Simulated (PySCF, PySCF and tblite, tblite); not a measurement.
**C8H16O: telling isomers apart by computed NMR**

Aim: see whether computed shieldings tell isomers of C8H16O apart.

Programs: PySCF 2.14.0 with density-fitted response routines of our own, and tblite 0.8.0. All values are computed, except where a source is named. Atoms count from 0 throughout.

### Step 1. The starting structure

25 atoms, charge 0, multiplicity 1; geometry from: MMFF94s geometry. This is the first candidate.

Bonds of the start (Å): C0–H10 1.10, C0–H11 1.09, C0–H9 1.10, C0–O1 1.43, C2–C3 1.51, C2–C4 1.34, C3–H12 1.11, C3–H13 1.10, C3–H14 1.09, C4–C5 1.51, C4–C6 1.54, C5–H15 1.10, C5–H16 1.09, C5–H17 1.10, C6–C7 1.53, C6–C8 1.54, C6–H18 1.10, C7–H19 1.09, C7–H20 1.10, C7–H21 1.09, C8–H22 1.11, C8–H23 1.09, C8–H24 1.10, O1–C2 1.40.

### Step 2. GFN2-xTB relaxation, isomer A, conformer 1

What the job is given:

```
{"job": {"xc": "GFN2-xTB", "basis": "xTB", "kind": "relax"}, "charge": 0, "multiplicity": 1}
C     -1.742200     1.978000     1.192800
O     -1.448400     1.402000    -0.081000
C     -1.228500     0.026400     0.041400
C     -2.483800    -0.765100     0.294000
C     -0.014300    -0.494000    -0.194400
C      0.266500    -1.973100    -0.107800
C      1.175300     0.401000    -0.581400
C      1.877700    -0.066000    -1.854300
C      2.183100     0.511700     0.574000
H     -1.770900     3.066300     1.072200
H     -2.742300     1.663900     1.541100
H     -0.989900     1.731200     1.940200
H     -2.625900    -0.918400     1.388100
H     -2.457400    -1.750000    -0.192200
H     -3.367000    -0.242300    -0.086500
H     -0.506800    -2.520800     0.447500
H      0.361900    -2.405400    -1.101800
H      1.202300    -2.163200     0.437100
H      0.819200     1.418300    -0.779300
H      2.640000     0.654600    -2.159100
H      1.152100    -0.161800    -2.677500
H      2.369400    -1.033800    -1.721900
H      1.690800     0.855800     1.505200
H      2.671800    -0.443400     0.780300
H      2.956300     1.252500     0.332300
```

Run with:

```bash
$ OMP_NUM_THREADS=1 python ens_run.py task.json out
```

One launch serves the whole session.

Output:

```text
step      E/eV     max force
  0    -798.15641    0.860
  1    -798.20771    0.411
  2    -798.22335    0.267
  3    -798.23388    0.261
  4    -798.24140    0.221
  5    -798.24737    0.218
  6    -798.25188    0.149
  7    -798.25442    0.118
  8    -798.25590    0.091
  9    -798.25689    0.071
 10    -798.25769    0.056
 11    -798.25834    0.063
 12    -798.25893    0.080
 13    -798.25952    0.085
 14    -798.26016    0.069
 15    -798.26080    0.053
 16    -798.26135    0.049
 17    -798.26180    0.055
 18    -798.26221    0.058
 19    -798.26266    0.047
 20    -798.26321    0.057
 21    -798.26387    0.067
 22    -798.26470    0.082
 23    -798.26583    0.080
 24    -798.26722    0.097
 25    -798.26857    0.086
 26    -798.26965    0.071
 27    -798.27048    0.060
 28    -798.27128    0.058
 29    -798.27212    0.062
 30    -798.27282    0.049
 31    -798.27332    0.046
 32    -798.27373    0.042
 33    -798.27419    0.049
 34    -798.27470    0.052
 35    -798.27522    0.058
 36    -798.27578    0.066
 37    -798.27656    0.068
 38    -798.27768    0.080
 39    -798.27890    0.073
 40    -798.27980    0.065
 41    -798.28030    0.042
 42    -798.28054    0.055
 43    -798.28093    0.041
 44    -798.28129    0.044
 45    -798.28162    0.042
 46    -798.28179    0.036
 47    -798.28179    0.036
 48    -798.28189    0.034
 49    -798.28210    0.022
 50    -798.28217    0.024
 51    -798.28237    0.026
 52    -798.28251    0.031
 53    -798.28267    0.026
 54    -798.28284    0.030
 55    -798.28302    0.031
 56    -798.28317    0.030
 57    -798.28332    0.031
 58    -798.28347    0.028
 59    -798.28363    0.031
 60    -798.28381    0.027
 61    -798.28398    0.028
 62    -798.28416    0.028
 63    -798.28434    0.027
 64    -798.28448    0.024
 65    -798.28459    0.027
 66    -798.28467    0.027
 67    -798.28477    0.026
 68    -798.28488    0.026
 69    -798.28500    0.025
 70    -798.28512    0.024
 71    -798.28525    0.027
 72    -798.28539    0.027
 73    -798.28557    0.028
 74    -798.28576    0.025
 75    -798.28599    0.034
 76    -798.28625    0.039
 77    -798.28650    0.038
 78    -798.28668    0.026
 79    -798.28677    0.017
 80    -798.28683    0.017
 81    -798.28689    0.017
 82    -798.28695    0.017
 83    -798.28702    0.021
 84    -798.28710    0.023
 85    -798.28718    0.021
 86    -798.28727    0.021
 87    -798.28738    0.020
 88    -798.28749    0.022
 89    -798.28761    0.024
 90    -798.28775    0.024
 91    -798.28789    0.026
 92    -798.28803    0.027
 93    -798.28815    0.027
 94    -798.28823    0.030
 95    -798.28829    0.018
 96    -798.28833    0.014
 97    -798.28839    0.018
 98    -798.28842    0.020
 99    -798.28851    0.023
100    -798.28861    0.024
101    -798.28876    0.025
102    -798.28891    0.023
103    -798.28909    0.026
104    -798.28930    0.036
105    -798.28953    0.043
106    -798.28972    0.036
107    -798.28982    0.049
108    -798.28996    0.027
109    -798.29008    0.022
110    -798.29024    0.020
111    -798.29035    0.019
112    -798.29043    0.016
113    -798.29050    0.014
114    -798.29056    0.015
115    -798.29062    0.018
116    -798.29070    0.018
117    -798.29077    0.018
118    -798.29084    0.016
119    -798.29090    0.016
120    -798.29097    0.017
121    -798.29103    0.015
122    -798.29109    0.013
123    -798.29113    0.015
124    -798.29117    0.015
125    -798.29121    0.015
126    -798.29126    0.011
127    -798.29129    0.012
128    -798.29131    0.012
129    -798.29135    0.010
130    -798.29138    0.009
131    -798.29141    0.010
132    -798.29143    0.010
133    -798.29145    0.009
134    -798.29146    0.008
135    -798.29148    0.008
136    -798.29150    0.008
137    -798.29152    0.011
138    -798.29155    0.012
139    -798.29160    0.015
140    -798.29167    0.017
141    -798.29174    0.022
142    -798.29181    0.020
143    -798.29187    0.014
144    -798.29193    0.013
145    -798.29199    0.015
146    -798.29205    0.016
147    -798.29209    0.013
148    -798.29212    0.010
149    -798.29215    0.010
150    -798.29217    0.014
151    -798.29219    0.010
152    -798.29220    0.005
153    -798.29221    0.006
154    -798.29222    0.009
155    -798.29223    0.010
156    -798.29223    0.007
157    -798.29224    0.004
158    -798.29224    0.005
159    -798.29225    0.008
160    -798.29226    0.008
161    -798.29227    0.005
162    -798.29227    0.005
163    -798.29228    0.007
164    -798.29229    0.008
165    -798.29229    0.007
166    -798.29230    0.007
167    -798.29231    0.008
168    -798.29231    0.007
169    -798.29232    0.008
170    -798.29233    0.006
171    -798.29234    0.007
172    -798.29235    0.007
173    -798.29236    0.007
174    -798.29237    0.006
175    -798.29238    0.006
176    -798.29239    0.007
177    -798.29241    0.009
178    -798.29243    0.010
179    -798.29246    0.014
180    -798.29249    0.017
181    -798.29252    0.012
182    -798.29255    0.008
183    -798.29256    0.006
184    -798.29257    0.007
185    -798.29258    0.006
186    -798.29258    0.005
187    -798.29259    0.004
```

Relaxing gained 0.136 eV and moved the atoms by 0.30 Å on average (rms).

### Step 3. GFN2-xTB relaxation, isomer A, conformer 2

What the job is given:

```
{"job": {"xc": "GFN2-xTB", "basis": "xTB", "kind": "relax"}, "charge": 0, "multiplicity": 1}
C     -1.999200     1.713600     0.270100
O     -1.121200     0.795900     0.880900
C     -0.948600    -0.373000     0.152900
C     -2.213900    -1.171400    -0.054400
C      0.275300    -0.753800    -0.243100
C      0.519400    -1.992300    -1.080400
C      1.559200     0.027500     0.059400
C      1.807700     0.234000     1.566100
C      1.640700     1.347000    -0.696000
H     -1.920700     2.671400     0.799100
H     -1.749900     1.875000    -0.782600
H     -3.049100     1.377100     0.362000
H     -2.727500    -0.877200    -0.956600
H     -2.895500    -1.028300     0.791900
H     -2.020400    -2.245400    -0.081700
H      1.137400    -1.743000    -1.937600
H      1.055100    -2.738300    -0.478100
H     -0.389500    -2.453800    -1.467800
H      2.404200    -0.579200    -0.283300
H      2.823900     0.601000     1.738700
H      1.692400    -0.706900     2.114100
H      1.114900     0.962500     2.002700
H      2.633100     1.809200    -0.564900
H      1.459800     1.192600    -1.769700
H      0.901600     2.080100    -0.332500
```

Output:

```text
step      E/eV     max force
  0    -798.14148    0.740
  1    -798.17176    0.269
  2    -798.18119    0.217
  3    -798.19069    0.264
  4    -798.19800    0.159
  5    -798.20313    0.150
  6    -798.20667    0.131
  7    -798.20960    0.116
  8    -798.21168    0.093
  9    -798.21340    0.081
 10    -798.21502    0.099
 11    -798.21668    0.107
 12    -798.21839    0.112
 13    -798.22020    0.099
 14    -798.22215    0.120
 15    -798.22410    0.116
 16    -798.22581    0.083
 17    -798.22713    0.072
 18    -798.22805    0.057
 19    -798.22877    0.059
 20    -798.22948    0.061
 21    -798.23032    0.065
 22    -798.23132    0.067
 23    -798.23234    0.066
 24    -798.23319    0.059
 25    -798.23389    0.054
 26    -798.23453    0.055
 27    -798.23514    0.057
 28    -798.23564    0.052
 29    -798.23605    0.041
 30    -798.23644    0.051
 31    -798.23690    0.052
 32    -798.23737    0.051
 33    -798.23779    0.048
 34    -798.23816    0.053
 35    -798.23858    0.056
 36    -798.23915    0.062
 37    -798.23989    0.061
 38    -798.24067    0.071
 39    -798.24124    0.060
 40    -798.24156    0.044
 41    -798.24176    0.039
 42    -798.24176    0.039
 43    -798.24186    0.036
 44    -798.24210    0.024
 45    -798.24218    0.022
 46    -798.24240    0.029
 47    -798.24250    0.022
 48    -798.24259    0.018
 49    -798.24267    0.019
 50    -798.24277    0.025
 51    -798.24289    0.020
 52    -798.24300    0.024
 53    -798.24310    0.024
 54    -798.24321    0.025
 55    -798.24333    0.029
 56    -798.24343    0.023
 57    -798.24350    0.017
 58    -798.24355    0.017
 59    -798.24360    0.016
 60    -798.24366    0.017
 61    -798.24372    0.016
 62    -798.24377    0.018
 63    -798.24381    0.016
 64    -798.24385    0.023
 65    -798.24391    0.022
 66    -798.24398    0.020
 67    -798.24404    0.021
 68    -798.24410    0.020
 69    -798.24416    0.026
 70    -798.24422    0.024
 71    -798.24426    0.015
 72    -798.24429    0.011
 73    -798.24432    0.014
 74    -798.24435    0.016
 75    -798.24439    0.014
 76    -798.24443    0.013
 77    -798.24446    0.014
 78    -798.24450    0.013
 79    -798.24453    0.013
 80    -798.24456    0.014
 81    -798.24460    0.011
 82    -798.24464    0.017
 83    -798.24469    0.022
 84    -798.24475    0.020
 85    -798.24480    0.012
 86    -798.24483    0.012
 87    -798.24486    0.012
 88    -798.24489    0.014
 89    -798.24492    0.011
 90    -798.24494    0.009
 91    -798.24496    0.008
 92    -798.24497    0.008
 93    -798.24499    0.008
 94    -798.24499    0.006
 95    -798.24500    0.005
 96    -798.24501    0.005
 97    -798.24501    0.007
 98    -798.24502    0.006
 99    -798.24503    0.005
100    -798.24503    0.006
101    -798.24504    0.006
102    -798.24505    0.006
103    -798.24506    0.006
104    -798.24506    0.006
105    -798.24507    0.004
106    -798.24507    0.004
107    -798.24507    0.005
108    -798.24508    0.004
```

Hardware: 1 thread of Intel Xeon at 2.50GHz, shared host.

Relaxing gained 0.104 eV and moved the atoms by 0.14 Å on average (rms).

### Step 4. Shieldings, isomer A, conformer 1: PBE0/6-31G*

What the job is given:

```
{"job": {"xc": "PBE0", "basis": "6-31G*", "kind": "nmr", "pop": true}, "charge": 0, "multiplicity": 1}
C     -1.904922     2.060305     1.004102
O     -1.391440     1.400502    -0.129849
C     -1.177842     0.037389     0.024603
C     -2.391160    -0.801330     0.327578
C      0.043118    -0.474674    -0.146371
C      0.264915    -1.957812    -0.056541
C      1.226896     0.407142    -0.465525
C      1.820468     0.053650    -1.830382
C      2.294594     0.326952     0.628543
H     -2.017604     3.105539     0.720349
H     -2.879052     1.664974     1.310008
H     -1.211555     1.986848     1.850222
H     -2.406704    -1.113401     1.372599
H     -2.393073    -1.695293    -0.291416
H     -3.296269    -0.236750     0.116616
H     -0.142271    -2.355574     0.871773
H     -0.226387    -2.472243    -0.882954
H      1.323092    -2.194435    -0.093979
H      0.861273     1.436736    -0.512452
H      2.627507     0.740469    -2.076356
H      1.056637     0.126942    -2.600743
H      2.220506    -0.957595    -1.834628
H      1.861930     0.558097     1.599575
H      2.737835    -0.664922     0.677980
H      3.088572     1.042627     0.426384
```

Output:

```text
coarse grid: 19696 points
cycle   1  E = -389.1834150385  dE =  9.169e-01  |g| = 6.438e-01  |ddm| = 4.306e+00
cycle   2  E = -389.1440847670  dE =  3.933e-02  |g| = 7.935e-01  |ddm| = 1.522e+00
cycle   3  E = -389.2803694888  dE = -1.363e-01  |g| = 1.061e-01  |ddm| = 9.105e-01
cycle   4  E = -389.2825542703  dE = -2.185e-03  |g| = 3.152e-02  |ddm| = 1.109e-01
cycle   5  E = -389.2827769602  dE = -2.227e-04  |g| = 8.719e-03  |ddm| = 3.375e-02
cycle   6  E = -389.2827897943  dE = -1.283e-05  |g| = 4.753e-03  |ddm| = 1.199e-02
cycle   7  E = -389.2827951070  dE = -5.313e-06  |g| = 4.638e-04  |ddm| = 5.183e-03
final grid: 186824 points
cycle   8  E = -389.2043123290  dE = -5.642e-05  |g| = 1.268e-02  |ddm| = 3.589e-02
cycle   9  E = -389.2042904315  dE =  2.190e-05  |g| = 1.653e-02  |ddm| = 2.631e-02
cycle  10  E = -389.2043499615  dE = -5.953e-05  |g| = 2.469e-03  |ddm| = 1.613e-02
cycle  11  E = -389.2043513342  dE = -1.373e-06  |g| = 3.268e-04  |ddm| = 2.760e-03
cycle  12  E = -389.2043513524  dE = -1.813e-08  |g| = 1.895e-04  |ddm| = 4.551e-04
cycle  13  E = -389.2043513606  dE = -8.256e-09  |g| = 3.416e-05  |ddm| = 2.030e-04
cycle  14  E = -389.2043513609  dE = -2.551e-10  |g| = 8.613e-06  |ddm| = 4.712e-05
converged SCF energy = -389.2043513609

GIAO shielding tensors (ppm)
atom      isotropic    diamagn.    paramagn.     s11        s22        s33       span
  0 C      141.448     245.283    -103.835    111.108    122.925    190.310     79.202
  1 O      255.730     395.465    -139.735    169.279    274.327    323.585    154.306
  2 C       55.648     249.541    -193.892    -29.139     89.486    106.598    135.736
  3 C      179.925     253.281     -73.356    167.756    177.760    194.259     26.503
  4 C       75.030     250.972    -175.943    -21.717     90.572    156.233    177.950
  5 C      182.868     253.334     -70.466    176.776    182.211    189.617     12.841
  6 C      167.636     244.350     -76.713    154.555    173.283    175.072     20.517
  7 C      175.251     248.669     -73.418    160.014    170.155    195.583     35.569
  8 C      174.011     249.263     -75.253    157.473    169.634    194.924     37.451
  9 H       28.594      29.747      -1.153     24.978     26.226     34.579      9.601
 10 H       28.619      29.765      -1.146     24.504     27.536     33.818      9.315
 11 H       29.191      30.160      -0.969     24.883     27.918     34.772      9.890
 12 H       30.707      31.291      -0.584     27.524     28.515     36.083      8.559
 13 H       30.620      31.426      -0.806     26.053     30.953     34.854      8.801
 14 H       30.815      30.969      -0.153     26.152     30.408     35.886      9.734
 15 H       31.066      32.358      -1.292     26.705     30.030     36.464      9.760
 16 H       30.927      31.787      -0.860     27.319     28.652     36.811      9.492
 17 H       30.821      32.967      -2.146     25.856     32.072     34.537      8.681
 18 H       28.721      33.397      -4.676     24.240     27.959     33.966      9.726
 19 H       31.394      30.825       0.569     27.243     28.892     38.046     10.803
 20 H       31.454      30.773       0.680     27.040     29.644     37.676     10.636
 21 H       31.433      31.498      -0.065     27.534     31.118     35.647      8.113
 22 H       31.538      31.442       0.096     27.028     30.128     37.458     10.431
 23 H       31.366      31.971      -0.605     27.704     30.824     35.568      7.864
 24 H       31.326      31.182       0.144     27.394     28.725     37.858     10.464
```

It took 82 s on 1 thread of Intel Xeon at 2.50GHz, shared host; peak memory 0.84 GiB.

Key values: HOMO -5.85 eV, LUMO 1.30 eV; dipole 1.35 D.

### Step 5. Shieldings, isomer A, conformer 2: PBE0/6-31G*

What the job is given:

```
{"job": {"xc": "PBE0", "basis": "6-31G*", "kind": "nmr", "pop": false}, "charge": 0, "multiplicity": 1}
C     -2.029925     1.740310     0.325745
O     -1.020428     0.864911     0.768922
C     -0.897246    -0.336205     0.084780
C     -2.177912    -1.100779    -0.133629
C      0.315792    -0.761345    -0.277376
C      0.542948    -2.072057    -0.975277
C      1.585758     0.016461     0.013368
C      1.803877     0.180950     1.518442
C      1.592758     1.378053    -0.685437
H     -1.895031     2.661499     0.891969
H     -1.929988     1.956664    -0.743847
H     -3.036262     1.353985     0.517270
H     -2.627613    -0.859788    -1.097729
H     -2.888402    -0.849240     0.651295
H     -2.002141    -2.170536    -0.089940
H      1.219685    -1.921520    -1.815402
H      1.014955    -2.782628    -0.295440
H     -0.372312    -2.511133    -1.356796
H      2.424686    -0.565675    -0.384757
H      2.743711     0.695675     1.708099
H      1.837036    -0.792032     2.004030
H      0.992121     0.756342     1.951732
H      2.560250     1.859223    -0.557010
H      1.403715     1.260032    -1.750790
H      0.829033     2.022977    -0.263087
```

Output:

```text
coarse grid: 19696 points
cycle   1  E = -389.1823789184  dE =  9.226e-01  |g| = 6.424e-01  |ddm| = 4.300e+00
cycle   2  E = -389.1406275004  dE =  4.175e-02  |g| = 7.980e-01  |ddm| = 1.546e+00
cycle   3  E = -389.2793648811  dE = -1.387e-01  |g| = 1.066e-01  |ddm| = 9.420e-01
cycle   4  E = -389.2815214263  dE = -2.157e-03  |g| = 3.051e-02  |ddm| = 1.085e-01
cycle   5  E = -389.2817344288  dE = -2.130e-04  |g| = 4.300e-03  |ddm| = 3.158e-02
cycle   6  E = -389.2817375102  dE = -3.081e-06  |g| = 2.305e-03  |ddm| = 6.399e-03
final grid: 186824 points
cycle   7  E = -389.2025078397  dE = -4.503e-05  |g| = 1.165e-02  |ddm| = 3.324e-02
cycle   8  E = -389.2024945452  dE =  1.329e-05  |g| = 1.433e-02  |ddm| = 2.444e-02
cycle   9  E = -389.2025413889  dE = -4.684e-05  |g| = 1.620e-03  |ddm| = 1.321e-02
cycle  10  E = -389.2025419389  dE = -5.500e-07  |g| = 1.903e-04  |ddm| = 1.682e-03
cycle  11  E = -389.2025419454  dE = -6.508e-09  |g| = 8.711e-05  |ddm| = 2.862e-04
cycle  12  E = -389.2025419470  dE = -1.622e-09  |g| = 3.646e-05  |ddm| = 1.225e-04
cycle  13  E = -389.2025419473  dE = -2.918e-10  |g| = 1.160e-05  |ddm| = 4.689e-05
converged SCF energy = -389.2025419473

GIAO shielding tensors (ppm)
atom      isotropic    diamagn.    paramagn.     s11        s22        s33       span
  0 C      143.062     244.986    -101.924    115.143    124.154    189.890     74.748
  1 O      253.618     396.257    -142.639    164.314    277.923    318.618    154.304
  2 C       56.249     249.052    -192.802    -23.749     88.393    104.103    127.853
  3 C      180.531     252.966     -72.435    169.182    179.415    192.994     23.812
  4 C       77.112     251.532    -174.420    -14.170     85.924    159.584    173.754
  5 C      175.133     251.849     -76.716    159.253    174.269    191.877     32.624
  6 C      159.509     241.224     -81.716    147.945    156.946    173.636     25.691
  7 C      175.541     249.185     -73.644    158.941    173.870    193.810     34.869
  8 C      175.434     249.359     -73.925    157.945    174.094    194.263     36.318
  9 H       28.563      29.606      -1.043     24.555     26.627     34.508      9.953
 10 H       29.138      29.930      -0.792     25.265     27.213     34.936      9.671
 11 H       28.579      29.749      -1.170     24.388     27.486     33.863      9.475
 12 H       30.708      30.937      -0.229     27.523     28.324     36.278      8.755
 13 H       30.868      31.149      -0.281     26.351     30.493     35.759      9.409
 14 H       30.429      31.422      -0.992     25.410     31.271     34.607      9.197
 15 H       30.910      31.471      -0.561     26.581     30.236     35.912      9.331
 16 H       30.546      30.883      -0.337     26.641     28.796     36.201      9.560
 17 H       30.830      32.067      -1.237     25.561     31.546     35.383      9.822
 18 H       30.338      32.474      -2.135     26.749     29.681     34.584      7.835
 19 H       31.602      31.234       0.368     27.281     29.113     38.413     11.132
 20 H       31.292      31.226       0.066     27.152     29.576     37.149      9.997
 21 H       30.392      31.780      -1.389     25.087     31.985     34.102      9.015
 22 H       31.499      31.450       0.049     27.188     28.992     38.319     11.131
 23 H       31.261      31.592      -0.331     27.565     29.378     36.840      9.274
 24 H       30.543      32.481      -1.938     25.521     31.499     34.609      9.088
```

It took 73 s on 1 thread of Intel Xeon at 2.50GHz, shared host; peak memory 0.81 GiB.

Key values: HOMO -5.75 eV, LUMO 1.35 eV; dipole 1.52 D.

(Continued in part 2 of 4.)
